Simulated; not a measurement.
**GeB2I3: a trial structure relaxed**

Where does this trial cell of GeB2I3 go when cell and atoms are let free?

Method: DFT PBE, scalar-relativistic, plane waves, PAW.

1 further run of the same task is left out (it didn't finish).

**1. The system as given**

The structure is tetragonal, space group P4/mmm (No. 123). The conventional cell has a = 5.051 Å, b = 5.051 Å, c = 8.146 Å, α = 90.00°, β = 90.00°, γ = 90.00°. Ge (site symmetry 4/mmm) has 4 I at 3.57 Å as nearest neighbours. B (site symmetry mmm) is surrounded by 4 I at 2.75 Å. I (site symmetry 4mm) is surrounded by 1 I at 2.18 Å. I (site symmetry 4/mmm) has 2 I at 2.98 Å and 4 Ge at 3.57 Å as nearest neighbours.

As a file:

```
Ge B I
1.0
     5.05061    0.00000    0.00000
     0.00000    5.05061    0.00000
     0.00000    0.00000    8.14616
Ge B I
1 2 3
Direct
  0.00000 0.00000 0.50000
  0.00000 0.50000 0.00000
  0.50000 0.00000 0.00000
  0.50000 0.50000 0.13410
  0.50000 0.50000 0.86590
  0.50000 0.50000 0.50000
```

A structure generator made this guess: random cell by space group and Wyckoff sites (P4/mmm, No. 123). Its size is a rough estimate.

**2. The guess as it stands, on a coarse mesh**

input.yaml reads:

```yaml
crystal:
  lattice:
    - [5.05060835, 0.0, 0.0]
    - [0.0, 5.05060835, 0.0]
    - [0.0, 0.0, 8.14615933]
  atoms:
    - { symbol: Ge, position: [0.0, 0.0, 0.5] }
    - { symbol: B, position: [0.0, 0.5, 0.0] }
    - { symbol: B, position: [0.5, 0.0, 0.0] }
    - { symbol: I, position: [0.5, 0.5, 0.1340956] }
    - { symbol: I, position: [0.5, 0.5, 0.8659044] }
    - { symbol: I, position: [0.5, 0.5, 0.5] }
basis:
  ecutwfc: 420
kpoints:
  mp_grid: { grid: [4, 4, 2] }
hamiltonian:
  xc: pbe
scf:
  occupations: { method: gaussian, width: 0.1 }
  lower_state_search: "off"
output:
  forces: true
  stress: true
  eigenvalues: true
```

On the command line:

```bash
> dft run input.yaml --threads 1 --pin off --max-ram 2560MiB --backend cpu --events-out ev --progress --plain --runs-dir out
```

The log of the run:

```text
[... 37 lines left out ...]
SCF 1 converged in 9 iterations: F = -27129.512509 eV  dr2 = 3.63e-8
SCF converged after 9 iterations
Free energy (F): -27129.512509 eV
Harris-Foulkes:  -27129.512509 eV  (|F-HF|=1.59e-8)
Internal energy: -27129.470132 eV  (E = F + TS)
E sigma→0 (E₀):  -27129.491321 eV
Entropy (-TS):   -0.042377 eV (-7.063 meV/atom)
Fermi energy:    5.129923 eV
--- Per-component energies (eV) ---
  E_band       = -1494.547068
  E_kinetic    = 751.274207
  E_local      = -10402.690485  (includes V_loc(G=0)·N_el)
  E_nonlocal   = 172.875565
  E_hartree    = 5023.881144
  E_xc         = -515.822930
  E_vxc        = -515.223480  (∫ρ·V_xc dr)
  E_paw        = -16615.297091  (= ΣΔE_a)
  E_vpaw       = -1548.552313  (= ΣTr[D̂ρ^β])
  E_aug_tail   = 0.000308  (compensation charges beyond the density's cutoff)
  E_ewald      = -5543.690850
  E_smearing   = -0.042377  (= −TS)
  E_closure    = 0.000000  (closes the sum)
  Σ components = -27129.512509   (vs F -27129.512509, Δ=0.00e0)
--- Forces (eV/Å), atoms counted from 1 ---
  atom   1  Ge    -0.00000000    -0.00000000     0.00000000
  atom   2  B      0.00000000     0.00000000     0.00000000
  atom   3  B     -0.00000000     0.00000000     0.00000000
  atom   4  I      0.00000000     0.00000000    14.34489652
  atom   5  I      0.00000000     0.00000000   -14.34489652
  atom   6  I      0.00000000    -0.00000000     0.00000000
  max |Σ_I F_I| component: 6.11e-30 eV/Å
--- Stress (GPa, compression-positive) ---
       -2.256265       0.000000       0.000000
        0.000000      -2.256265       0.000000
        0.000000       0.000000      35.618707
  P = ⅓ Tr σ = 10.3687 GPa (103.687 kbar)
--- Band table (eV; the first three rows and the last of 12) ---
  k-point 0: bands = ["-42.9232", "-42.4821", "-42.4821", "-42.2112", "-42.2112", "-42.1150", "-42.0704", "-42.0686", "-42.0417", "-42.0394", "-40.5488", "-40.5465", "-40.5228", "-40.5228", "-40.5224", "-20.5121", "-20.5107", "-20.4745", "-20.4745", "-20.4611", "-13.2355", "-8.3902", "-7.9588", "-2.7182", "-2.0130", "-2.0130", "-1.4504", "-0.3272", "-0.1952", "1.2024", "1.8283", "1.8283", "2.4541", "2.4541", "4.5651", "5.4517", "6.1296", "6.1296", "6.3862", "6.5474", "6.5474", "8.5620", "8.5620"]
  k-point 1: bands = ["-42.9230", "-42.4821", "-42.4821", "-42.2111", "-42.2111", "-42.1154", "-42.0704", "-42.0686", "-42.0417", "-42.0394", "-40.5488", "-40.5465", "-40.5228", "-40.5228", "-40.5223", "-20.5121", "-20.5107", "-20.4745", "-20.4745", "-20.4611", "-13.2256", "-8.9745", "-6.9780", "-2.9376", "-2.7044", "-1.9944", "-1.9944", "-0.3498", "-0.1944", "1.4179", "1.4179", "3.0253", "3.0253", "3.7593", "5.1306", "5.2862", "5.4156", "6.2029", "6.2029", "6.4656", "6.4656", "7.2379", "8.0279"]
  k-point 2: bands = ["-42.9232", "-42.4821", "-42.4821", "-42.2112", "-42.2112", "-42.1150", "-42.0704", "-42.0686", "-42.0417", "-42.0394", "-40.5488", "-40.5466", "-40.5228", "-40.5228", "-40.5224", "-20.5121", "-20.5107", "-20.4746", "-20.4745", "-20.4610", "-13.2180", "-8.3565", "-7.9341", "-3.0532", "-2.7386", "-1.9713", "-1.4412", "-0.2349", "1.2535", "1.3885", "1.7123", "1.9936", "2.1242", "2.4817", "4.9367", "5.4996", "5.5191", "5.8362", "5.9406", "5.9641", "6.8213", "7.3967", "8.5764"]
  k-point 11: bands = ["-42.9230", "-42.4821", "-42.4821", "-42.2111", "-42.2111", "-42.1153", "-42.0705", "-42.0686", "-42.0417", "-42.0393", "-40.5487", "-40.5466", "-40.5228", "-40.5228", "-40.5223", "-20.5118", "-20.5109", "-20.4746", "-20.4746", "-20.4609", "-13.1560", "-8.8707", "-6.8634", "-3.3520", "-3.3520", "-2.8660", "-2.7699", "0.5786", "0.5786", "2.0311", "2.0311", "3.4459", "3.7168", "3.7168", "3.9195", "5.0468", "5.4616", "5.5711", "6.7859", "6.7859", "6.9048", "7.4734", "8.2052"]
```

Wall time 5.7 s (1 thread of Arm Neoverse V2, shared host); peak memory 0.46 GiB.

Read-out: pressure 10.4 GPa, largest force 14.34 eV/Å, gap on this mesh none (metal). A guess like this is first relaxed loosely on the coarse mesh.

**3. Coarse relaxation**

Edit input.yaml of step 2 so:

```diff
@@ -25 +25,6 @@
   eigenvalues: true
+relax:
+  adjacent_minimum: "off"
+  f_tol: 0.04
+  max_steps: 70
+  cell: { stress_tol: 0.4 }
```

On the command line:

```bash
> dft run input.yaml --threads 1 --pin off --max-ram 2560MiB --backend cpu --events-out ev --progress --plain --runs-dir out
```

The log of the run:

```text
Warning: RAYON_NUM_THREADS=1 ignored (pool sized by the plan → 1); use --threads N
Engine: dft, aarch64-unknown-linux-gnu
Pseudopotentials: kind: paw
Pseudopotential: Ge, paw, valence charge 14, recommended cutoff 420 eV (normal), Ge.paw
Pseudopotential: B, paw, valence charge 3, recommended cutoff 420 eV (normal), B.paw
Pseudopotential: I, paw, valence charge 17, recommended cutoff 420 eV (normal), I.paw
Functional definition: PBE
  parameter kappa = 0.804
  parameter beta = 0.06672455060314922
  exchange = pbe_x(kappa = kappa, mu = beta*pi^2/3)
  correlation = pbe_c(beta = beta)
Crystal: 6 atoms, lattice volume = 207.797 Å³
Basis set: ecut = 420 eV, 4055 PW (Γ), exchange–correlation on 72×72×120 points (8 copies of the dense FFT grid, shifted against one another)
Bands: 43, of which v1, the nominal top of the filled ones, is band 36 counted from 1 (35 counted from 0)
Symmetry: 16 space group operations
Space group: P4/mmm (ITA 123), of the structure as read, at distance tolerance 5.9e-5 Å
k-points: 12 of 32
Non-local potential: Ge, projectors of the file, l = 0: 2, l = 1: 2, l = 2: 3, l = 3: 1
Non-local potential: B, projectors of the file, l = 0: 2, l = 1: 2, l = 2: 1
Non-local potential: I, projectors of the file, l = 0: 2, l = 1: 2, l = 2: 2, l = 3: 2
PAW form: soft (Blöchl's): semilocal exchange-correlation on the pseudo side does not see the compensation charge
PAW one-centre angular grid: Ge, 590 points (default); XC on 64 Gauss nodes
PAW one-centre angular grid: B, 110 points (default); XC on 64 Gauss nodes
PAW one-centre angular grid: I, 590 points (default); XC on 64 Gauss nodes
Initial density: superposition of atomic densities (neutral atoms: chi_scale 0, normalization atom), corrected by the library's trained network
Initial wavefunctions: pseudopotential atomic-orbital guess
Functional: x = pbe(κ = 0.804, μ = 0.2195149727645171), c = pbe(β = 0.06672455060314922)
SCF iter   1: F=—  HF=-27129.534067 eV  |F-HF|=—  |Δ(HF+E_count)|=         —  Δρ=5.85e-3  dr2=1.82e-1  ethr=1.77e-3  ⟨swp⟩=7.8  Hψ=2292  notcnv=0
preconditioner: auto → LDOS  [metal: Δε(μ)=0.034 eV  Ē_g=6.975 eV  σ=0.100 eV  W_gap=0.19  n_scr=36 (ndim 8)  ℏωp=13.9 eV  f_vac=0.149  D(μ)=7.03/eV (n_scr^D=46)  β→1.0]
SCF iter   2: F=—  HF=-27129.513938 eV  |F-HF|=—  |Δ(HF+E_count)|=   2.01e-2  Δρ=2.31e-3  dr2=2.17e-2  ethr=2.57e-4  ⟨swp⟩=2.2  Hψ=779  notcnv=0  defer=13
SCF iter   3: F=—  HF=-27129.513059 eV  |F-HF|=—  |Δ(HF+E_count)|=   8.79e-4  Δρ=1.18e-3  dr2=5.60e-3  ethr=3.06e-5  ⟨swp⟩=3.0  Hψ=1049  notcnv=0  defer=13
SCF iter   4: F=—  HF=-27129.512650 eV  |F-HF|=—  |Δ(HF+E_count)|=   4.08e-4  Δρ=6.17e-4  dr2=1.57e-3  ethr=7.89e-6  ⟨swp⟩=2.0  Hψ=925  notcnv=0  defer=13
SCF iter   5: F=—  HF=-27129.512503 eV  |F-HF|=—  |Δ(HF+E_count)|=   1.47e-4  Δρ=3.02e-4  dr2=4.16e-4  ethr=2.20e-6  ⟨swp⟩=2.0  Hψ=952  notcnv=0  defer=13
SCF iter   6: F=—  HF=-27129.512459 eV  |F-HF|=—  |Δ(HF+E_count)|=   4.43e-5  Δρ=8.36e-5  dr2=4.81e-5  ethr=5.85e-7  ⟨swp⟩=2.0  Hψ=649  notcnv=0  defer=13
SCF iter   7: F=—  HF=-27129.512509 eV  |F-HF|=—  |Δ(HF+E_count)|=   5.06e-5  Δρ=2.02e-5  dr2=1.40e-6  ethr=6.78e-8  ⟨swp⟩=2.0  Hψ=644  notcnv=0  defer=13
SCF iter   8: F=—  HF=-27129.512509 eV  |F-HF|=—  |Δ(HF+E_count)|=   7.37e-9  Δρ=6.07e-6  dr2=1.34e-7  ethr=1.97e-9  ⟨swp⟩=2.1  Hψ=959  notcnv=0  defer=13
SCF iter   9: F=-27129.512509 eV  HF=-27129.512509 eV  |F-HF|=1.80e-8  |Δ(HF+E_count)|=   3.20e-8  Δρ=3.11e-6  dr2=3.64e-8  ethr=1.41e-10  ⟨swp⟩=12.2  Hψ=2248  notcnv=0
SCF 1 converged in 9 iterations: F = -27129.512509 eV  dr2 = 3.64e-8
relax step   1: F+E_penalty+E_count = -27129.51250939 eV  Δ(F+E_penalty+E_count) = +0.000e0 eV  max|allowed force component| = 1.434e1 eV/Å  Δτ_max = 0.0000 Å  P = +10.369 GPa  Ω = 207.797 Å³  (9 SCF iters, dr2 threshold 1.00e-7 eV, accepted)
[... from here on, the SCF cycles and remarks between the steps are left out ...]
relax step   2: F+E_penalty+E_count = -27132.66706255 eV  Δ(F+E_penalty+E_count) = -3.155e0 eV  max|allowed force component| = 1.367e0 eV/Å  Δτ_max = 0.1902 Å  P = +3.865 GPa  Ω = 212.081 Å³  energy of the carried Pulay correction = -6.410e-4 eV  (11 SCF iters, dr2 threshold 6.00e-7 eV, accepted)
relax step   3: F+E_penalty+E_count = -27134.09797027 eV  Δ(F+E_penalty+E_count) = -1.431e0 eV  max|allowed force component| = 1.282e0 eV/Å  Δτ_max = 0.0169 Å  P = +2.754 GPa  Ω = 199.726 Å³  energy of the carried Pulay correction = +1.244e-3 eV  (9 SCF iters, dr2 threshold 6.00e-7 eV, accepted)
relax step   4: F+E_penalty+E_count = -27135.09767755 eV  Δ(F+E_penalty+E_count) = -9.997e-1 eV  max|allowed force component| = 5.272e-1 eV/Å  Δτ_max = 0.0296 Å  P = +1.219 GPa  Ω = 193.578 Å³  energy of the carried Pulay correction = +2.226e-3 eV  (8 SCF iters, dr2 threshold 6.00e-7 eV, accepted)
relax step   5: F+E_penalty+E_count = -27135.77761013 eV  Δ(F+E_penalty+E_count) = -6.799e-1 eV  max|allowed force component| = 5.080e-1 eV/Å  Δτ_max = 0.0272 Å  P = +0.986 GPa  Ω = 184.197 Å³  energy of the carried Pulay correction = +3.783e-3 eV  (8 SCF iters, dr2 threshold 6.00e-7 eV, accepted)
relax step   6: F+E_penalty+E_count = -27136.38173455 eV  Δ(F+E_penalty+E_count) = -6.041e-1 eV  max|allowed force component| = 3.397e-1 eV/Å  Δτ_max = 0.0337 Å  P = +1.301 GPa  Ω = 176.415 Å³  energy of the carried Pulay correction = +5.133e-3 eV  (7 SCF iters, dr2 threshold 6.00e-7 eV, accepted)
relax step   7: F+E_penalty+E_count = -27136.81630650 eV  Δ(F+E_penalty+E_count) = -4.346e-1 eV  max|allowed force component| = 9.323e-2 eV/Å  Δτ_max = 0.0276 Å  P = +0.423 GPa  Ω = 172.144 Å³  energy of the carried Pulay correction = +5.897e-3 eV  (7 SCF iters, dr2 threshold 6.00e-7 eV, accepted)
relax step   8: F+E_penalty+E_count = -27136.82868773 eV  Δ(F+E_penalty+E_count) = -1.238e-2 eV  max|allowed force component| = 5.187e-1 eV/Å  Δτ_max = 0.0704 Å  P = +1.214 GPa  Ω = 163.803 Å³  energy of the carried Pulay correction = +7.441e-3 eV  (8 SCF iters, dr2 threshold 6.00e-7 eV, accepted)
relax step   9: F+E_penalty+E_count = -27136.88680584 eV  Δ(F+E_penalty+E_count) = -5.812e-2 eV  max|allowed force component| = 1.158e-3 eV/Å  Δτ_max = 0.0437 Å  P = -1.336 GPa  Ω = 175.792 Å³  energy of the carried Pulay correction = +5.243e-3 eV  (9 SCF iters, dr2 threshold 6.00e-7 eV, accepted)
relax step  10: F+E_penalty+E_count = -27136.86018684 eV  Δ(F+E_penalty+E_count) = +2.662e-2 eV  max|allowed force component| = 1.609e-1 eV/Å  Δτ_max = 0.0390 Å  P = +1.305 GPa  Ω = 165.833 Å³  energy of the carried Pulay correction = +7.059e-3 eV  (7 SCF iters, dr2 threshold 6.00e-7 eV, rejected (line search))
relax step  11: F+E_penalty+E_count = -27136.91445140 eV  Δ(F+E_penalty+E_count) = -2.765e-2 eV  max|allowed force component| = 2.277e-3 eV/Å  Δτ_max = 0.0130 Å  P = +0.189 GPa  Ω = 169.334 Å³  energy of the carried Pulay correction = +6.410e-3 eV  (9 SCF iters, accepted)
relax step  12: F+E_penalty+E_count = -27136.91516748 eV  Δ(F+E_penalty+E_count) = -7.161e-4 eV  max|allowed force component| = 1.017e-4 eV/Å  Δτ_max = 0.0018 Å  P = +0.015 GPa  Ω = 169.904 Å³  energy of the carried Pulay correction = +6.305e-3 eV  (5 SCF iters, dr2 threshold 6.00e-7 eV, accepted)
relax step  13: F+E_penalty+E_count = -27137.14197838 eV  Δ(F+E_penalty+E_count) = -2.268e-1 eV  max|allowed force component| = 7.581e-3 eV/Å  Δτ_max = 0.0000 Å  P = +1.671 GPa  Ω = 169.904 Å³  stress off target by 4.77e0 GPa  SCF on the basis re-selected at this cell (its energy is not comparable with the rows above)  (8 SCF iters)
relax step  14: F+E_penalty+E_count = -27137.25626593 eV  Δ(F+E_penalty+E_count) = -1.143e-1 eV  max|allowed force component| = 1.655e-2 eV/Å  Δτ_max = 0.0219 Å  P = +0.923 GPa  Ω = 175.034 Å³  energy of the carried Pulay correction = -9.115e-4 eV  (7 SCF iters, dr2 threshold 6.00e-7 eV, accepted)
relax step  15: F+E_penalty+E_count = -27137.33694846 eV  Δ(F+E_penalty+E_count) = -8.068e-2 eV  max|allowed force component| = 4.816e-2 eV/Å  Δτ_max = 0.0353 Å  P = +0.410 GPa  Ω = 180.857 Å³  energy of the carried Pulay correction = -1.894e-3 eV  (6 SCF iters, dr2 threshold 6.00e-7 eV, accepted)
relax step  16: F+E_penalty+E_count = -27137.09387404 eV  Δ(F+E_penalty+E_count) = +2.431e-1 eV  max|allowed force component| = 9.130e-1 eV/Å  Δτ_max = 0.1458 Å  P = -0.598 GPa  Ω = 185.581 Å³  energy of the carried Pulay correction = -2.647e-3 eV  (12 SCF iters, dr2 threshold 6.00e-7 eV, rejected (line search))
relax step  17: F+E_penalty+E_count = -27137.35395602 eV  Δ(F+E_penalty+E_count) = -1.701e-2 eV  max|allowed force component| = 5.099e-2 eV/Å  Δτ_max = 0.0043 Å  P = +0.174 GPa  Ω = 183.516 Å³  energy of the carried Pulay correction = -2.329e-3 eV  (11 SCF iters, accepted)
relax step  18: F+E_penalty+E_count = -27137.35867831 eV  Δ(F+E_penalty+E_count) = -4.722e-3 eV  max|allowed force component| = 1.294e-3 eV/Å  Δτ_max = 0.0263 Å  P = -0.228 GPa  Ω = 189.020 Å³  energy of the carried Pulay correction = -3.257e-3 eV  (6 SCF iters, dr2 threshold 6.00e-7 eV, accepted)
relax step  19: F+E_penalty+E_count = -27137.36322917 eV  Δ(F+E_penalty+E_count) = -4.551e-3 eV  max|allowed force component| = 2.273e-2 eV/Å  Δτ_max = 0.0062 Å  P = -0.047 GPa  Ω = 188.324 Å³  energy of the carried Pulay correction = -3.107e-3 eV  (6 SCF iters, dr2 threshold 4.65e-7 eV, accepted)
relax step  20: F+E_penalty+E_count = -27137.37079481 eV  Δ(F+E_penalty+E_count) = -7.566e-3 eV  max|allowed force component| = 2.395e-2 eV/Å  Δτ_max = 0.0000 Å  P = +0.012 GPa  Ω = 188.324 Å³  stress off target by 1.14e-1 GPa  SCF on the basis re-selected at this cell (its energy is not comparable with the rows above)  (8 SCF iters)
basis re-selected at this cell: Δ(F+E_penalty+E_count) = -7.566e-3 eV, ΔP = +0.058 GPa vs the last step (what re-selecting the basis moved, of the pressure what is left beyond the Pulay correction that the steps carried, after the strain that the cell walked since its last selection, with what the two solves' SCF thresholds leave and, on support functions, any second-order correction that the steps lacked; it is no measure of the basis error at this ecutwfc). The dense FFT grid was sized anew with the basis: this SCF ran on 27×27×80 points, the steps before it on 27×27×72, so part of this shift can come from that change (see relax.cell in the input reference). This SCF's stress stands 1.14e-1 GPa from its target on what of the cell is left free (relax.cell.stress_tol is 4.00e-1 GPa) and its largest allowed force component is 2.39e-2 eV/Å (relax.f_tol is 4.00e-2 eV/Å): within both
SCF converged after 8 iterations
Free energy (F): -27137.370795 eV
Harris-Foulkes:  -27137.370795 eV  (|F-HF|=4.37e-10)
Internal energy: -27137.342873 eV  (E = F + TS)
E sigma→0 (E₀):  -27137.356834 eV
Entropy (-TS):   -0.027922 eV (-4.654 meV/atom)
Fermi energy:    5.421875 eV
--- Per-component energies (eV) ---
  E_band       = -1410.025779
  E_kinetic    = 741.893353
  E_local      = -9735.677760  (includes V_loc(G=0)·N_el)
  E_nonlocal   = 171.373366
  E_hartree    = 4738.437440
  E_xc         = -513.933916
  E_vxc        = -513.021334  (∫ρ·V_xc dr)
  E_paw        = -16616.381032  (= ΣΔE_a)
  E_vpaw       = -1551.468270  (= ΣTr[D̂ρ^β])
  E_aug_tail   = 0.000304  (compensation charges beyond the density's cutoff)
  E_ewald      = -5923.054629
  E_smearing   = -0.027922  (= −TS)
  E_closure    = -0.000000  (closes the sum)
  Σ components = -27137.370795   (vs F -27137.370795, Δ=0.00e0)
--- Forces (eV/Å), atoms counted from 1 ---
  atom   1  Ge     0.00000000     0.00000000     0.00000000
  atom   2  B     -0.00000000    -0.00000000     0.00000000
  atom   3  B      0.00000000     0.00000000     0.00000000
  atom   4  I      0.00000000     0.00000000    -0.02394728
  atom   5  I      0.00000000     0.00000000     0.02394728
  atom   6  I      0.00000000    -0.00000000     0.00000000
  max |Σ_I F_I| component: 1.38e-30 eV/Å
--- Stress (GPa, compression-positive) ---
       -0.039601       0.000000       0.000000
        0.000000      -0.039601       0.000000
        0.000000       0.000000       0.113727
  P = ⅓ Tr σ = 0.0115 GPa (0.115 kbar)
--- Band table (eV; the first three rows and the last of 12) ---
  k-point 0: bands = ["-41.2230", "-41.2219", "-41.1363", "-41.1363", "-41.1155", "-39.8160", "-39.8143", "-39.7978", "-39.7978", "-39.7973", "-39.7973", "-39.7586", "-39.7586", "-39.7580", "-39.7580", "-19.9182", "-19.9113", "-19.8493", "-19.8493", "-19.8433", "-9.6886", "-8.0580", "-7.4604", "-1.5632", "-1.2460", "0.6255", "0.8555", "0.8555", "2.5573", "2.5573", "2.7314", "3.0119", "4.0564", "4.0564", "4.7944", "6.8885", "7.0559", "7.1617", "7.1617", "8.1855", "8.2755", "9.6568", "9.6568"]
[... 3 lines left out ...]
--- Relaxed structure (18 steps of the walk, 16 accepted, 2 SCFs on fresh bases) ---
  F+E_penalty+E_count = -27137.37079481 eV   max|allowed force component| = 2.395e-2 eV/Å   (the final SCF, on the basis selected at the relaxed cell)
  cell:  # Å, volume = 188.3236 Å³
    - [3.9981021479181362, -1.005873830556786e-33, 0.0]
    - [-1.005873830556786e-33, 3.9981021479181362, 0.0]
    - [0.0, 0.0, 11.781401153102482]
  atoms:
    - { symbol: Ge, position: [-1.1769198985599605e-34, -1.1661206177410162e-35, 0.49999999999999994] }
    - { symbol: B, position: [-1.707248374293713e-34, 0.5, -7.098328613944943e-20] }
    - { symbol: B, position: [0.5, 9.171397848944826e-35, -7.098328613944943e-20] }
    - { symbol: I, position: [0.5, 0.5, 0.1605520679037949] }
    - { symbol: I, position: [0.5, 0.5, 0.8394479320962052] }
    - { symbol: I, position: [0.5, 0.5, 0.49999999999999994] }
```

It took 2.1 min on 1 thread of Arm Neoverse V2, shared host; peak memory 0.48 GiB.

The steps of the relaxation:

```csv
step,energy from step 1 (eV/cell),largest force component (eV/Å),pressure (GPa),volume (Å³)
1,0.0000,14.3449,10.37,207.80
2,-3.1546,1.3672,3.87,212.08
3,-4.5855,1.2818,2.75,199.73
4,-5.5852,0.5272,1.22,193.58
5,-6.2651,0.5080,0.99,184.20
6,-6.8692,0.3397,1.30,176.41
7,-7.3038,0.0932,0.42,172.14
8,-7.3162,0.5187,1.21,163.80
9,-7.3743,0.0012,-1.34,175.79
10,-7.3477,0.1609,1.31,165.83
11,-7.4019,0.0023,0.19,169.33
12,-7.4027,0.0001,0.01,169.90
13,-7.6295,0.0076,1.67,169.90
14,-7.7438,0.0165,0.92,175.03
15,-7.8244,0.0482,0.41,180.86
16,-7.5814,0.9130,-0.60,185.58
17,-7.8414,0.0510,0.17,183.52
18,-7.8462,0.0013,-0.23,189.02
19,-7.8507,0.0227,-0.05,188.32
20,-7.8583,0.0239,0.01,188.32
```

Step 1 is the start. Steps 13, 20 each repeat the geometry before them on a plane-wave basis chosen anew, so the energy can jump there without any move. Steps 10, 16 were tried and not accepted.

|  | before | after | change |
| --- | --- | --- | --- |
| a (Å) | 5.051 | 3.998 | -20.8 % |
| b (Å) | 5.051 | 3.998 | -20.8 % |
| c (Å) | 8.146 | 11.781 | +44.6 % |
| volume (Å³/atom) | 34.63 | 31.39 | -9.4 % |
| shortest distance (Å) | 2.185 | 2.752 | +26.0 % |
| space group (0.01 Å) | P4/mmm | P4/mmm | same |

The run keeps the 16 symmetry operations of the start, so it could not have lowered the symmetry.

[end of part 1 of 2]
